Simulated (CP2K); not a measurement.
# C2H6OSi (SMILES C[SiH2]C=O): PM3

Aim: the vertical electron affinity of C2H6OSi at PM3, from 2 runs. 

Program for the calculation: CP2K 2026.2.

2 further runs of the same task are left out: 2 set aside as unsound or not needed.

## 1. The system as given

C2H6OSi has 10 atoms, charge 0, and is taken as a singlet. SMILES: `C[SiH2]C=O`. Geometry: relaxed at GFN2-xTB. This is one conformer, not always the lowest.

Bond lengths: C1–Si2 1.890 Å, Si2–C3 1.923 Å, C3–O4 1.204 Å, C1–H5 1.088 Å, C1–H6 1.086 Å, C1–H7 1.086 Å, Si2–H8 1.467 Å, Si2–H9 1.467 Å, C3–H10 1.114 Å. Some angles: C1–Si2–C3 108.9°, Si2–C3–O4 124.6°, C1–Si2–H8 112.8°, C1–Si2–H9 112.8°, C3–Si2–H8 106.1°, C3–Si2–H9 106.1°, Si2–C1–H5 111.0°, Si2–C1–H6 111.0°, Si2–C1–H7 111.6°, Si2–C3–H10 116.7°.

## 2. A single-point energy at PM3

Contents of molecule.pdb:

```
HETATM    1 C    MOL A   1      -0.956  -0.565  -0.943  1.00  0.00           C
HETATM    2 Si   MOL A   1      -0.310   0.201   0.660  1.00  0.00          SI
HETATM    3 C    MOL A   1       1.580   0.508   0.485  1.00  0.00           C
HETATM    4 O    MOL A   1       2.228   0.239  -0.494  1.00  0.00           O
HETATM    5 H    MOL A   1      -0.455  -1.507  -1.155  1.00  0.00           H
HETATM    6 H    MOL A   1      -0.778   0.093  -1.789  1.00  0.00           H
HETATM    7 H    MOL A   1      -2.023  -0.761  -0.891  1.00  0.00           H
HETATM    8 H    MOL A   1      -0.472  -0.684   1.819  1.00  0.00           H
HETATM    9 H    MOL A   1      -0.909   1.509   0.947  1.00  0.00           H
HETATM   10 H    MOL A   1       2.095   0.967   1.360  1.00  0.00           H
END
```

Contents of job.inp:

```
&GLOBAL
    PROJECT_NAME job
    RUN_TYPE ENERGY
    PRINT_LEVEL MEDIUM
&END

&FORCE_EVAL
    METHOD QS
    &DFT
        &QS
            METHOD PM3
            EPS_DEFAULT 1.0E-10
            &SE
                &COULOMB
                    CUTOFF [angstrom] 50
                    RC_RANGE [angstrom] 0
                &END
                &EXCHANGE
                    CUTOFF [angstrom] 50
                    RC_RANGE [angstrom] 0
                &END
            &END
        &END
        &POISSON
            PERIODIC NONE
            POISSON_SOLVER ANALYTIC
        &END
        &SCF
            SCF_GUESS ATOMIC
            EPS_SCF 1.0E-06
            MAX_SCF 80
            &DIAGONALIZATION
                ALGORITHM STANDARD
            &END
            &MIXING
                METHOD DIRECT_P_MIXING
                ALPHA 0.4
            &END
        &END
        &PRINT
            &MOMENTS
                PERIODIC F
                REFERENCE COM
                MAX_MOMENT 1
            &END
            &MO ON
                ENERGIES T
                OCCUPATION_NUMBERS T
                NDIGITS 6
                &EACH
                    QS_SCF 0
                &END
                ADD_LAST NUMERIC
            &END
            &HIRSHFELD OFF
            &END
        &END
    &END
    &SUBSYS
        &CELL
            ABC 16.3 15 15.6
            PERIODIC NONE
        &END
        &TOPOLOGY
            COORD_FILE_NAME molecule.pdb
            COORD_FILE_FORMAT PDB
            CONN_FILE_FORMAT OFF
            &CENTER_COORDINATES
            &END
        &END
    &END
&END
```

On the command line:

```bash
$ OMP_NUM_THREADS=1 cp2k.psmp -i job.inp -o job.out
```

Output:

```text
CP2K| version string:                                       CP2K version 2026.2
[...]
 GLOBAL| Method name                                                        CP2K
[...]
 GLOBAL| Run type                                                         ENERGY
[...]
                             - Atoms:                                         10
[...]
                             - Spherical basis functions:                     22
[...]
 Number of electrons:                                                         24
[...]
     1 P_Mix/Diag. 0.40E+00    0.0     0.84394150       -19.6230767942 -1.96E+01
[...]
    17 DIIS/Diag.  0.30E-06    0.0     0.00000098       -25.5631089211 -6.89E-12
  *** SCF run converged in    17 steps ***
  Core-core repulsion energy [eV]:                           1312.92543624275663
  Core Hamiltonian energy [eV]:                             -1064.97726714221449
  Two-electron integral energy [eV]:                        -1887.11147704146924
  Electronic energy [eV]:                                   -2008.53300566294888
  Total energy [eV]:                                         -695.60756942019236
  Atomic reference energy [eV]:                               693.69025851898596
  Heat of formation [kcal/mol]:                               -44.21424324897961
[...]
 SE_DIPOLE| Moment [Debye]          1.40973505      -0.21468328      -1.21586959
 SE_DIPOLE| Derivative [a.u.]       0.00000000       0.00000000       0.00000000
 ENERGY| Total FORCE_EVAL ( QS ) energy [hartree]            -25.563108921143424
[...]
```

Run time: 0.22 s. Hardware: 1 thread of Arm Neoverse V2, shared host.

## 3. The doublet anion

molecule.pdb is that of step 2.

Contents of qs.inp:

```
&GLOBAL
 PROJECT qs
 RUN_TYPE ENERGY
 PRINT_LEVEL MEDIUM
&END GLOBAL
&FORCE_EVAL
 METHOD Quickstep
 &DFT
  CHARGE -1
  MULTIPLICITY 2
  UKS T
  &QS
   METHOD PM3
   EPS_DEFAULT 1.0E-10
   &SE
    &COULOMB
     CUTOFF [angstrom] 50
     RC_RANGE [angstrom] 0
    &END COULOMB
    &EXCHANGE
     CUTOFF [angstrom] 50
     RC_RANGE [angstrom] 0
    &END EXCHANGE
   &END SE
  &END QS
  &POISSON
   PERIODIC NONE
   POISSON_SOLVER ANALYTIC
  &END POISSON
  &SCF
   SCF_GUESS ATOMIC
   EPS_SCF 1.0E-06
   MAX_SCF 150
   &DIAGONALIZATION
    ALGORITHM STANDARD
   &END DIAGONALIZATION
   &MIXING
    METHOD DIRECT_P_MIXING
    ALPHA 0.4
   &END MIXING
  &END SCF
  &PRINT
   &MOMENTS
    PERIODIC F
    REFERENCE COM
    MAX_MOMENT 1
   &END MOMENTS
   &MO ON
    ENERGIES T
    OCCUPATION_NUMBERS T
    NDIGITS 6
    &EACH
     QS_SCF 0
    &END EACH
    ADD_LAST NUMERIC
   &END MO
   &HIRSHFELD OFF
   &END HIRSHFELD
  &END PRINT
 &END DFT
 &SUBSYS
  &CELL
   ABC [angstrom] 16.3 15 15.6
   PERIODIC NONE
  &END CELL
  &TOPOLOGY
   COORD_FILE_NAME molecule.pdb
   COORD_FILE_FORMAT PDB
   CONN_FILE_FORMAT OFF
   &CENTER_COORDINATES
   &END CENTER_COORDINATES
  &END TOPOLOGY
 &END SUBSYS
&END FORCE_EVAL
```

On the command line:

```bash
$ OMP_NUM_THREADS=1 cp2k.psmp -i qs.inp -o qs.out
```

Output:

```text
CP2K| version string:                                       CP2K version 2026.2
[...]
 GLOBAL| Method name                                                        CP2K
[...]
 GLOBAL| Run type                                                         ENERGY
[...]
                             - Atoms:                                         10
[...]
                             - Spherical basis functions:                     22
[...]
 Number of electrons:                                                         13
[...]
     1 P_Mix/Diag. 0.40E+00    0.0     0.45691782       -19.8315117263 -1.98E+01
[...]
    34 DIIS/Diag.  0.37E-06    0.0     0.00000074       -25.5604059481 -9.34E-12
  *** SCF run converged in    34 steps ***
  Core-core repulsion energy [eV]:                           1312.92543624275663
  Core Hamiltonian energy [eV]:                             -1089.36519790399211
  Two-electron integral energy [eV]:                        -1838.18851224153059
  Electronic energy [eV]:                                   -2008.45945402475741
  Total energy [eV]:                                         -695.53401778200089
  Atomic reference energy [eV]:                               693.69025851898596
  Heat of formation [kcal/mol]:                               -42.51810204396413
[...]
 SE_DIPOLE| Moment [Debye]          1.15215641       0.56655328       0.86318935
 SE_DIPOLE| Derivative [a.u.]       0.00000000       0.00000000       0.00000000
 ENERGY| Total FORCE_EVAL ( QS ) energy [hartree]            -25.560405948057628
[...]
```

Wall time 0.26 s (1 thread of Arm Neoverse V2, shared host).

## 4. Summary of results

Level: PM3.

| quantity | value |
| --- | --- |
| singlet C2H6OSi: total energy | -25.56311 Eh |
| singlet C2H6OSi: dipole moment | 1.87 D |
| singlet C2H6OSi: HOMO energy | -9.31 eV |
| singlet C2H6OSi: heat of formation | -44.2 kcal/mol |
| doublet anion: total energy | -25.56041 Eh |
| doublet anion: HOMO energy (highest over α and β) | -0.16 eV |
| doublet anion: heat of formation | -42.5 kcal/mol |
| vertical electron affinity (to the doublet anion) | -0.074 eV |

The anion lies 0.07 eV (1.7 kcal/mol) above the neutral: the electron isn't bound at this level.
